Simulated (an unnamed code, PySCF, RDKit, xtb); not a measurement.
# AlGeSiHF2: a search for the lowest isomer

Only the formula AlGeSiHF2 is given. Aim: find the structure of lowest free energy at 298.15 K, then its properties.

Plan: many cheap relaxations first (GFN2-xTB), then density-functional screening, relaxation at BLYP-D3(BJ)/def2-SVP, vibrations and a final energy. The numbers are computed, not measured.

7 further runs of the same task are left out: 7 set aside as unsound or not needed.

## (1) Drawing up candidates

All bonding patterns within simple valence rules are listed by program: one Lewis structure each, at most two rings and one unusual centre or charged pair. O–O, O–halogen and N–halogen bonds and N–N–N chains are not drawn. That gives 55 candidates.

c001 [F][Al+][GeH-]#[Si]F; c059 [F][Al+][SiH-]#[Ge][F]; c066 [F][Ge]([F])=[SiH][Al] (triplet); c083 [F][Al+]/[Ge-]=[SiH]/F; c085 F[Si]1(F)[AlH][Ge]1; c095 [F][Al+][Si-](F)#[GeH]; c097 F[Si]1=[Ge]([F])[AlH]1; c100 [F][Al]([F])[SiH]=[Ge] (triplet); c102 [F][Al@@H-]1[Si+]=[Ge]1[F]; c128 [F][Al]1[Ge][Si@@H]1F (triplet); c171 F[Si]1(F)[AlH][Ge]1 (triplet); c199 F[Si](F)=[GeH][Al]; c223 [F][Al+]/[Si-]=[GeH]\[F]; c259 F/[SiH]=[Ge](\[F])[Al] (triplet); c272 [F][AlH][Si](F)=[Ge] (triplet); c282 [F][Al]([F])[SiH]=[Ge]; c289 F[Si@@H]1[Al+][Ge-]1[F]; c314 [F][Al+]/[Si-]=[GeH]/[F]; c323 [F][Al]1[Si][Ge@@H]1[F] (triplet); c347 [F][Ge]1([F])[AlH][Si]1 (triplet); c366 [F][Al+][Ge-]([F])#[SiH]; c370 [F][Al@@H-]1[Ge+]=[Si]1F; c384 [F][AlH][Ge]#[Si]F; c393 [F]/[GeH]=[Si](/F)[Al] (triplet); c397 [F][AlH][Ge]([F])=[Si]; c434 [F][Al]1[Si][Ge@@H]1[F]; c496 [F][Ge]([F])=[SiH][Al]; c560 [F]/[GeH]=[Si](/F)[Al]; c565 [F][Al+]/[Ge-]=[SiH]\F; c577 [F][Al-]1([F])[SiH]=[Ge+]1; c588 [F][Ge]#[Si-](F)[AlH+]; c590 [F][Al]([F])[GeH]=[Si]; c597 F[Si](F)=[GeH][Al] (triplet); c598 F[Si](F)=[Ge-][AlH+]; c625 [F][Al]([F])[GeH]=[Si] (triplet); c637 [F][Al]1[SiH]=[Ge]1[F]; c705 [F][Al]([F])[Si]#[GeH]; c747 [F][AlH][Ge]([F])=[Si] (triplet); c748 F/[SiH]=[Ge](/[F])[Al]; c754 [F][Al-]1([F])[Si+]=[GeH]1; and 15 more.

Candidates are built by distance geometry, with a force field where one applies, in up to four conformers (letters a to d). 6 starts with atoms placed at random are added, to find patterns that the rules miss.

## (2) First filter: tight binding

All 75 starts are relaxed the same way. One of them, c366a (enumerated, embedded by distance geometry and UFF), in full:

File start.xyz:

```xyz
6
c366a
Al     0.170374     1.580667     0.001677
F     -0.925509     1.591425     1.417532
F      1.311469    -0.425491    -0.055859
Ge     0.575938    -0.613456    -0.001492
Si    -0.268449    -2.005007     0.410082
H     -1.301915    -1.470592     1.264712
```

On the command line:

```bash
$ xtb start.xyz --gfn 2 --opt
```

Output, shortened:

```text
* xtb version 6.7.1
[...]
          :  # basis functions                  39          :
[...]
          :  # electrons                        26          :
[...]
          :  Hamiltonian                  GFN2-xTB          :
[...]
          :  net charge                          0          :
          :  unpaired electrons                  0          :
[...]
   *** convergence criteria satisfied after 20 iterations ***
[...]
   *** GEOMETRY OPTIMIZATION CONVERGED AFTER 47 ITERATIONS ***
[...]
   *** convergence criteria satisfied after 3 iterations ***
[...]
         ::                     SUMMARY                     ::
         :::::::::::::::::::::::::::::::::::::::::::::::::::::
         :: total energy             -14.861288196473 Eh    ::
         :: gradient norm              0.000431076653 Eh/a0 ::
         :: HOMO-LUMO gap              1.679078356335 eV    ::
         ::.................................................::
         :: SCC energy               -14.913095456055 Eh    ::
         :: -> isotropic ES            0.054974941218 Eh    ::
         :: -> anisotropic ES         -0.004518101927 Eh    ::
         :: -> anisotropic XC         -0.011492485902 Eh    ::
         :: -> dispersion             -0.004363319592 Eh    ::
         :: repulsion energy           0.051807259582 Eh    ::
         :: add. restraining           0.000000000000 Eh    ::
         :: total charge               0.000000000000 e     ::
         :::::::::::::::::::::::::::::::::::::::::::::::::::::
[...]
        13        2.0000           -0.3236653              -8.8074 (HOMO)
        14                         -0.2619603              -7.1283 (LUMO)
[...]
          | TOTAL ENERGY              -14.861288196473 Eh   |
          | GRADIENT NORM               0.000431076653 Eh/α |
          | HOMO-LUMO GAP               1.679078356335 eV   |
           -------------------------------------------------
[...]
```

## (3) Distinct minima at GFN2-xTB

69 of the 75 relaxations converged; 23 ended on a minimum already found. 46 distinct structures remain, the lowest 22 here:

| label | start | SMILES after | spin | energy (kcal/mol) | note |
| --- | --- | --- | --- | --- | --- |
| c577a | drawn | [F][Al]1([F])[SiH][Ge]1 ‡ | singlet | 0.0 |  |
| c366a | drawn | [F][Al]1([F])[SiH][Ge]1 ‡ | singlet | 0.0 | bonds changed |
| c852a | drawn | [F][Al]1([F])[SiH][Ge]1 ‡ | singlet | 0.1 | bonds changed |
| c885a | drawn | [F][Al]1([F])[SiH][Ge]1 ‡ | singlet | 0.2 | bonds changed |
| c282a | drawn | [F][Al]1([F])[SiH][Ge]1 ‡ | singlet | 0.3 | bonds changed |
| c783a | drawn and random | [F][Al]1([F])[Si][GeH]1 ‡ | singlet | 1.9 | bonds changed |
| c222 | random and drawn | [F][Al]1([F])[Si][GeH]1 ‡ | singlet | 2.5 |  |
| c613 | random | [F][AlH]1([F])[Si][Ge]1 ‡ | singlet | 4.8 |  |
| c095a | drawn | [F][AlH]1([F])[Si][Ge]1 ‡ | singlet | 9.3 | bonds changed |
| c588a | drawn | [F][AlH]1([F])[Si][Ge]1 ‡ | singlet | 11.5 | bonds changed |
| c397a | drawn | [F][AlH]1[Si][Ge]1[F] ‡ | singlet | 18.7 |  |
| c370a | drawn | [F][AlH]1[Ge][Si]1[F] ‡ | singlet | 19.2 |  |
| c625a | drawn | [F][AlH]1([F])[Si][Ge]1 ‡ | triplet | 21.8 | bonds changed |
| c821a | drawn | [F][AlH]1[Si][Ge]1[F] ‡ | singlet | 23.0 | bonds changed |
| c259b | drawn | [F][Al]1([F])[SiH][Ge]1 ‡ | triplet | 24.5 | bonds changed |
| c560a | drawn and random | [F][Al]1[GeH][Si]1[F] ‡ | singlet | 25.4 | bonds changed |
| c791a | drawn | [F][Al]1[Ge][SiH]1[F] ‡ | singlet | 26.9 |  |
| c323a | drawn | [F][Al]1([F])[Si][GeH]1 ‡ | triplet | 27.8 | bonds changed |
| c097a | drawn | [F][AlH]1[Ge][Si]1[F] ‡ | singlet | 27.8 | bonds changed |
| c625b | drawn | [F][Al]1([F])[Si][GeH]1 ‡ | triplet | 28.5 |  |
| c393b | drawn | [F][Al]([F])[Si][GeH] ‡ | triplet | 31.2 | bonds changed |
| c100a | drawn | [F][Al]([F])[SiH]=[Ge] | triplet | 32.6 |  |

‡ marks the bonded skeleton alone, with all bonds drawn single: no Lewis structure was assigned that passes a check against the bond lengths.

GFN2-xTB has no spin polarisation, so it can't rank spin states and is rough for open shells.

## (4) Second filter: single points

A choice of the minima (the low ones first, few conformers of a pattern, up to a cap) and the lowest that fell apart get a single point at r2SCAN-D4/def2-SVP on the tight-binding geometry, and one at HF/STO-3G for comparison. The lowest singlets are also tried as triplets at the same geometry (label ending in t). Within 30 kcal/mol but not screened, among others: c852a, c885a, c282a, c588a. The first, c577a:

File input.yaml:

```yaml
crystal:
  periodic: [false, false, false]
  atoms:
    - {symbol: Al, position_ang: [-0.639456, -2.126316, 0.967983]}
    - {symbol: F, position_ang: [-2.205501, -2.183384, 1.542797]}
    - {symbol: F, position_ang: [-0.215872, -3.684261, 0.514922]}
    - {symbol: Ge, position_ang: [0.750149, -0.133101, 1.303228]}
    - {symbol: Si, position_ang: [0.931554, -1.026854, -0.712905]}
    - {symbol: H, position_ang: [1.087658, -1.592259, -2.081923]}
basis:
  gaussian: {orbitals: def2-SVP}
hamiltonian: {xc: r2scan, dispersion: d4}
scf: {lower_state_search: off}
output: {orbitals: {seedname: orbitals}}
```

On the command line:

```bash
$ dft run input.yaml --threads 1 --pin off --max-ram 2610MiB --events-out events.jsonl --progress --plain --runs-dir runs
```

Output, shortened:

```text
Warning: RAYON_NUM_THREADS=1 ignored (pool sized by the plan → 1); use --threads N
Functional definition: r2SCAN
  name "r2SCAN"
[...]
1094 factors; their error is unknown
[...]
mean field -76425.76143386 eV, -2808.5949294528 hartree, gradient 2.5e-6 eV, S^2 0.000000; 0 other end points of the search recorded, 0 dependent functions left out
reference -76425.76144503 eV, -2808.5949298631 hartree; 39, 39 occupied and 62, 62 virtual orbitals, 1094 factors
Total energy: -76425.80187683 eV, -2808.5964157043 hartree
Checks for a lower state left out: stability, starts, cluster_reference, orbital_swaps, neighbouring_geometries, increment
```

Run time: 1.8 s. Hardware: 1 thread of Intel Xeon 6975P-C (Granite Rapids), shared host.

Relative energies in kcal/mol, each column from its lowest structure that stays in one piece:

| label | SMILES | spin | GFN2-xTB | HF/STO-3G | r2SCAN-D4/def2-SVP |
| --- | --- | --- | --- | --- | --- |
| c577a | [F][Al]1([F])[SiH][Ge]1 ‡ | singlet | 0.0 | 6.6 | 0.0 |
| c366a | [F][Al]1([F])[SiH][Ge]1 ‡ | singlet | 0.0 | 6.3 | 0.4 |
| c791a | [F][Al]1[Ge][SiH]1[F] ‡ | singlet | 26.9 | 17.3 | 7.9 |
| c783a | [F][Al]1([F])[Si][GeH]1 ‡ | singlet | 1.9 | 0.8 | 14.2 |
| c259b | [F][Al]1([F])[SiH][Ge]1 ‡ | triplet | 24.5 | 0.0 | 15.3 |
| c222 | [F][Al]1([F])[Si][GeH]1 ‡ | singlet | 2.5 | 3.2 | 16.2 |
| c613 | [F][AlH]1([F])[Si][Ge]1 ‡ | singlet | 4.8 | 27.6 | 21.5 |
| c370a | [F][AlH]1[Ge][Si]1[F] ‡ | singlet | 19.2 | 26.3 | 25.1 |
| c560a | [F][Al]1[GeH][Si]1[F] ‡ | singlet | 25.4 | 31.0 | 28.2 |
| c625b | [F][Al]1([F])[Si][GeH]1 ‡ | triplet | 28.5 | 5.5 | 30.0 |
| c323a | [F][Al]1([F])[Si][GeH]1 ‡ | triplet | 27.8 | 8.3 | 31.3 |
| c625a | [F][AlH]1([F])[Si][Ge]1 ‡ | triplet | 21.8 | 29.0 | 38.7 |
| c097a | [F][AlH]1[Ge][Si]1[F] ‡ | singlet | 27.8 | 20.1 | 41.6 |
| c095a | [F][AlH]1([F])[Si][Ge]1 ‡ | singlet | 9.3 | 31.4 | 43.3 |
| c314a | [FH].[F][Al]1[Si][Ge]1 ‡ | singlet | 95.0 | 72.9 | 48.1 |
| c397a | [F][AlH]1[Si][Ge]1[F] ‡ | singlet | 18.7 | 29.5 | 52.4 |
| c821a | [F][AlH]1[Si][Ge]1[F] ‡ | singlet | 23.0 | 45.8 | 55.1 |
| c791at | [F][Al]1[Ge][SiH]1[F] ‡ | triplet | – | – | 59.1 |

‡ marks the bonded skeleton alone, with all bonds drawn single: no Lewis structure was assigned that passes a check against the bond lengths.

Measured from c577a, GFN2-xTB misplaces c095a by 34 kcal/mol against r2SCAN-D4/def2-SVP, so minima dropped on its energies alone could hide the lowest isomer.

## (5) Patterns that tight binding lost

Some ordinary bonding patterns rearranged or fell apart under GFN2-xTB. Their starts are relaxed at r2SCAN-D4/def2-SVP instead (label ending in r). The first, c705ar:

File input.yaml:

```yaml
crystal:
  periodic: [false, false, false]
  atoms:
    - symbol: Al
      position_ang: [-0.106220, -1.599132, 0.325800]
    - symbol: F
      position_ang: [0.367905, -1.813494, 2.039613]
    - symbol: F
      position_ang: [-0.580482, -3.002801, -0.684392]
    - symbol: Ge
      position_ang: [0.527084, 0.011188, -1.371473]
    - symbol: Si
      position_ang: [-0.294789, 0.598044, -0.539314]
    - symbol: H
      position_ang: [-0.097098, -4.883381, 1.711332]
basis:
  gaussian:
    orbitals: def2-SVP
hamiltonian:
  xc: r2scan
  dispersion: d4
scf:
  lower_state_search: off
relax:
  f_tol: 0.01
output: {orbitals: {seedname: orbitals}}
```

On the command line:

```bash
$ dft run input.yaml --threads 1 --pin off --max-ram 2610MiB --events-out events.jsonl --progress --plain --runs-dir runs
```

Output, shortened:

```text
Warning: RAYON_NUM_THREADS=1 ignored (pool sized by the plan → 1); use --threads N
[...]
Functional definition: r2SCAN
  name "r2SCAN"
[...]
1094 factors; their error is unknown
[...]
mean field -76396.77269386 eV, -2807.5296129071 hartree, gradient 2.3e-6 eV, S^2 0.000000; 0 other end points of the search recorded, 0 dependent functions left out
[...]
reference -76396.77270559 eV, -2807.5296133381 hartree; 39, 39 occupied and 62, 62 virtual orbitals, 1094 factors
[...]
Atom 2 at    -0.951780    -3.308071     0.264961 Å, force    -0.001184    -0.000847     0.000165 eV/Å
Atom 3 at     1.150830    -0.070703    -1.398413 Å, force     0.001088    -0.001124     0.001129 eV/Å
Atom 4 at    -0.836099     0.380850    -0.440464 Å, force    -0.004129     0.004684    -0.001634 eV/Å
Atom 5 at    -0.390219    -3.691409     0.932250 Å, force     0.000117     0.001034    -0.000213 eV/Å
Dipole moment:    -0.166510    -0.666599     0.288017 e Å
Checks for a lower state left out: stability, starts, cluster_reference, orbital_swaps, neighbouring_geometries, increment
```

Run time: 1.7 min. Hardware: 1 thread of Intel Xeon 6975P-C (Granite Rapids), shared host.

Energies at r2SCAN-D4/def2-SVP after that relaxation, from the lowest structure of the screen (which was not relaxed at this level):

```
 label                     SMILES     spin  energy (kcal/mol)
c705ar  [F][Al]1([FH])[Si][Ge]1 ‡  singlet               41.3
c885ar    [F][Ge]1[Al][F][SiH]1 ‡  singlet               48.8
```

‡ marks the bonded skeleton alone, with all bonds drawn single: no Lewis structure was assigned that passes a check against the bond lengths.

## (6) Relaxing the best candidates

6 candidates are relaxed at BLYP-D3(BJ)/def2-SVP (chosen among the lowest in one piece, with other spins of them). The first, c577a:

File input.yaml:

```yaml
crystal:
  periodic: [false, false, false]
  atoms:
    - {symbol: Al, position_ang: [-0.639456, -2.126316, 0.967983]}
    - {symbol: F, position_ang: [-2.205501, -2.183384, 1.542797]}
    - {symbol: F, position_ang: [-0.215872, -3.684261, 0.514922]}
    - {symbol: Ge, position_ang: [0.750149, -0.133101, 1.303228]}
    - {symbol: Si, position_ang: [0.931554, -1.026854, -0.712905]}
    - {symbol: H, position_ang: [1.087658, -1.592259, -2.081923]}
basis:
  gaussian:
    orbitals: def2-SVP
hamiltonian:
  xc: {name: BLYP}
  dispersion: d3bj
scf:
  lower_state_search: "off"
relax:
  f_tol: 0.003
```

On the command line:

```bash
$ dft run input.yaml --threads 1 --pin off --max-ram 2610MiB --events-out events.jsonl --progress --plain --runs-dir runs
```

Output, shortened:

```text
Warning: RAYON_NUM_THREADS=1 ignored (pool sized by the plan → 1); use --threads N
[...]
Functional definition: BLYP
  name "BLYP"
[...]
1094 factors; their error is unknown
[...]
mean field -76430.77170271 eV, -2808.7790534367 hartree, gradient 2.7e-6 eV, S^2 0.000000; 0 other end points of the search recorded, 0 dependent functions left out
[...]
reference -76430.77202548 eV, -2808.7790652983 hartree; 39, 39 occupied and 62, 62 virtual orbitals, 1094 factors
[...]
Atom 2 at    -0.298768    -3.826662     0.366153 Å, force    -0.000412     0.001073    -0.000041 eV/Å
Atom 3 at     0.641664     0.016606     1.277184 Å, force    -0.000884    -0.000666     0.000068 eV/Å
Atom 4 at     0.945694    -0.926821    -0.689773 Å, force     0.000576     0.000236    -0.000385 eV/Å
Atom 5 at     1.149249    -1.685956    -1.981218 Å, force    -0.000154    -0.000278    -0.000066 eV/Å
Dipole moment:     0.385010     0.405872    -0.186501 e Å
Checks for a lower state left out: stability, starts, cluster_reference, orbital_swaps, neighbouring_geometries, increment
```

It took 18 s on 1 thread of Intel Xeon 6975P-C (Granite Rapids), shared host.

Energy change by step (eV): 0.0000, -0.1051, -0.1065, -0.1218, -0.0626, -0.1345, -0.1369, -0.1380, -0.1394, -0.1397, -0.1398, -0.1399, -0.1399, -0.1399.

After the run. Bond lengths: Al1–F2 1.678 Å, Al1–F3 1.680 Å, Al1–Ge4 2.649 Å, Ge4–Si5 2.203 Å, Si5–H6 1.512 Å. Angles: F2–Al1–F3 115.6°, F2–Al1–Ge4 103.6°, F3–Al1–Ge4 138.3°, Al1–Ge4–Si5 63.7°, Ge4–Si5–H6 175.2°.

## (7) After refinement

```csv
label,spin,r2SCAN-D4/def2-SVP (kcal/mol),"BLYP-D3(BJ)/def2-SVP, relaxed (kcal/mol)",time,note
c783a,singlet,14.2,0.0,22 s,H-bridged
c222,singlet,16.2,0.0,23 s,same minimum as c783a
c366a,singlet,0.4,4.3,24 s,same minimum as c577a
c577a,singlet,0.0,4.3,18 s,
c791a,singlet,7.9,12.0,17 s,
c259b,triplet,15.3,21.9,71 s,
```

c783a: Bond lengths: Al1–F2 1.678 Å, Al1–F3 1.677 Å, Al1–Si5 2.470 Å, Ge4–Si5 2.318 Å, Si5–H6 1.671 Å. Angles: F2–Al1–F3 116.8°, F2–Al1–Si5 116.6°, F3–Al1–Si5 124.9°, Al1–Si5–Ge4 74.5°, Al1–Si5–H6 83.4°, Ge4–Si5–H6 52.4°. H6 bridges Si5 and Ge4 (1.671 and 1.854 Å).

c222: Bond lengths: Al1–F2 1.678 Å, Al1–F3 1.677 Å, Al1–Si5 2.470 Å, Ge4–Si5 2.318 Å, Si5–H6 1.671 Å. Angles: F2–Al1–F3 116.8°, F2–Al1–Si5 116.5°, F3–Al1–Si5 124.9°, Al1–Si5–Ge4 74.5°, Al1–Si5–H6 83.4°, Ge4–Si5–H6 52.4°. H6 bridges Si5 and Ge4 (1.671 and 1.854 Å).

c366a: Bond lengths: Al1–F2 1.680 Å, Al1–F3 1.678 Å, Al1–Ge4 2.649 Å, Ge4–Si5 2.203 Å, Si5–H6 1.512 Å. Angles: F2–Al1–F3 115.6°, F2–Al1–Ge4 138.3°, F3–Al1–Ge4 103.6°, Al1–Ge4–Si5 63.7°, Ge4–Si5–H6 175.2°.

c577a: Bond lengths: Al1–F2 1.678 Å, Al1–F3 1.680 Å, Al1–Ge4 2.649 Å, Ge4–Si5 2.203 Å, Si5–H6 1.512 Å. Angles: F2–Al1–F3 115.6°, F2–Al1–Ge4 103.6°, F3–Al1–Ge4 138.3°, Al1–Ge4–Si5 63.7°, Ge4–Si5–H6 175.2°.

## (8) Harmonic analysis of the finalists

The lowest few in one piece go on as finalists (c259b drops out). Harmonic vibrations at BLYP-D3(BJ)/def2-SVP test each finalist and give the zero-point energy and the thermal terms. The first, c783a:

File input.yaml:

```yaml
crystal:
  periodic: [false, false, false]
  atoms:
    - {symbol: Al, position_ang: [-0.732526, -1.204809, 0.558275]}
    - {symbol: F, position_ang: [-2.259940, -0.883808, -0.057322]}
    - {symbol: F, position_ang: [-0.485363, -0.870261, 2.182869]}
    - {symbol: Ge, position_ang: [0.492757, -3.699411, -0.275410]}
    - {symbol: Si, position_ang: [1.061776, -1.605771, -1.091563]}
    - {symbol: H, position_ang: [1.774533, -2.436827, 0.171207]}
basis:
  gaussian:
    orbitals: def2-SVP
hamiltonian:
  xc: {name: BLYP}
  dispersion: d3bj
scf:
  lower_state_search: off
phonons: {}
```

On the command line:

```bash
$ dft run input.yaml --threads 1 --pin off --max-ram 2610MiB --events-out events.jsonl --progress --plain --runs-dir runs
```

Output, shortened:

```text
Warning: RAYON_NUM_THREADS=1 ignored (pool sized by the plan → 1); use --threads N
Functional definition: BLYP
  name "BLYP"
[...]
1094 factors; their error is unknown
[...]
mean field -76431.08933376 eV, -2808.7907261625 hartree, gradient 2.5e-6 eV, S^2 0.000000; 0 other end points of the search recorded, 0 dependent functions left out
[...]
reference -76431.08966875 eV, -2808.7907384733 hartree; 39, 39 occupied and 62, 62 virtual orbitals, 1094 factors
[...]
Atom 4 at     1.061776    -1.605771    -1.091563 Å, force    -0.000105     0.000013    -0.000196 eV/Å
Atom 5 at     1.774533    -2.436827     0.171207 Å, force     0.000384    -0.000136    -0.000142 eV/Å
Dipole moment:     0.302124    -0.349839    -0.323410 e Å
Vibrations: 46.17 86.81 119.31 187.43 207.08 327.82 392.57 563.57 763.45 896.91 907.41 1454.14 cm⁻¹, zero-point energy 0.369020 eV
Checks for a lower state left out: stability, starts, cluster_reference, orbital_swaps, neighbouring_geometries, increment
```

Run time: 36 s. Hardware: 1 thread of Intel Xeon 6975P-C (Granite Rapids), shared host.

## (9) Thermal terms of the finalists

At 298.15 K and 1 atm, ideal gas, rigid rotor and harmonic oscillator:

```
label                         SMILES     spin  point group  lowest mode (cm⁻¹)  zero-point (kcal/mol)  G − E (kcal/mol)
c783a  [F][Al]1([F])[Si]2[H][Ge]21 ‡  singlet           C1                  46                    8.5             -13.4
c577a      [F][Al]1([F])[SiH][Ge]1 ‡  singlet           C1                  30                    8.3             -14.1
c791a        [F][Al]1[Ge][SiH]1[F] ‡  singlet           Cs                  56                    8.9             -12.8
```

Chiral structures get −RT ln 2 for their mirror image.

‡ marks the bonded skeleton alone, with all bonds drawn single: no Lewis structure was assigned that passes a check against the bond lengths.

## (10) Last filter: a higher level

Each finalist gets a single point at CCSD(T)/def2-SVP + MP2/def2-TZVPP - MP2/def2-SVP.

c783a, CCSD(T)/def2-SVP:

Changes to input.yaml since step 8:

```diff
@@ -10,9 +10,3 @@
 basis:
-  gaussian:
-    orbitals: def2-SVP
-hamiltonian:
-  xc: {name: BLYP}
-  dispersion: d3bj
-scf:
-  lower_state_search: off
-phonons: {}
+  gaussian: {orbitals: def2-SVP}
+correlation: {method: ccsd_t, frozen_orbitals: {Si: 5, F: 1, H: 0, Al: 5, Ge: 9}}
```

On the command line:

```bash
$ dft run input.yaml --threads 1 --pin off --max-ram 2610MiB --events-out events.jsonl --progress --plain --runs-dir runs
```

Output, shortened:

```text
Warning: RAYON_NUM_THREADS=1 ignored (pool sized by the plan → 1); use --threads N
Functional definition: HF
  name "HF"
[...]
945 factors; integrals over basis functions are off by at most 7.9e-4 eV
[...]
mean field -76332.86546316 eV, -2805.1810654967 hartree, gradient 8.0e-7 eV, S^2 0.000000; 0 other end points of the search recorded, 0 dependent functions left out; unrestricted orbitals would lower it
21 core orbitals not correlated: weight in the atoms' cores, before any rotation towards them, 1.000 or more for the frozen orbitals, at most 0.000 for the correlated occupied ones
reference -76332.86546316 eV, -2805.1810654967 hartree; 18, 18 occupied and 62, 62 virtual orbitals, 945 factors
second order -20.13416789 eV of doubles, -0.00000000 eV of singles
cycle   1  -19.92745589 eV  change    2.1e-1 eV  update   1.3e-1
[...]
cycle  12  -20.61639847 eV  change   -8.5e-6 eV  update   2.0e-5
perturbative correction -0.61685522 eV, -0.0226690112 hartree
Total energy: -76354.09871685 eV, -2805.9613731774 hartree
```

Run time: 8.7 s. Hardware: 1 thread of Intel Xeon 6975P-C (Granite Rapids), shared host.

## (11) c783a at MP2/def2-TZVPP

Changes to input.yaml since step 10:

```diff
@@ -10,3 +10,3 @@
 basis:
-  gaussian: {orbitals: def2-SVP}
-correlation: {method: ccsd_t, frozen_orbitals: {Si: 5, F: 1, H: 0, Al: 5, Ge: 9}}
+  gaussian: {orbitals: def2-TZVPP}
+correlation: {method: mp2, frozen_orbitals: {Si: 5, F: 1, H: 0, Al: 5, Ge: 9}}
```

On the command line:

```bash
$ dft run input.yaml --threads 1 --pin off --max-ram 2610MiB --events-out events.jsonl --progress --plain --runs-dir runs
```

Output, shortened:

```text
Warning: RAYON_NUM_THREADS=1 ignored (pool sized by the plan → 1); use --threads N
Functional definition: HF
  name "HF"
[...]
1324 factors; integrals over basis functions are off by at most 8.2e-4 eV
[...]
mean field -76352.18330615 eV, -2805.8909831324 hartree, gradient 2.8e-6 eV, S^2 0.000000; 0 other end points of the search recorded, 0 dependent functions left out; unrestricted orbitals would lower it
21 core orbitals not correlated: weight in the atoms' cores, before any rotation towards them, 1.000 or more for the frozen orbitals, at most 0.000 for the correlated occupied ones
reference -76352.18330615 eV, -2805.8909831324 hartree; 18, 18 occupied and 169, 169 virtual orbitals, 1324 factors
second order -25.18226990 eV of doubles, -0.00000000 eV of singles
Total energy: -76377.36557605 eV, -2806.8164144820 hartree
```

Run time: 7.8 s. Hardware: 1 thread of Intel Xeon 6975P-C (Granite Rapids), shared host.

(Part 1 of 2 ends here.)
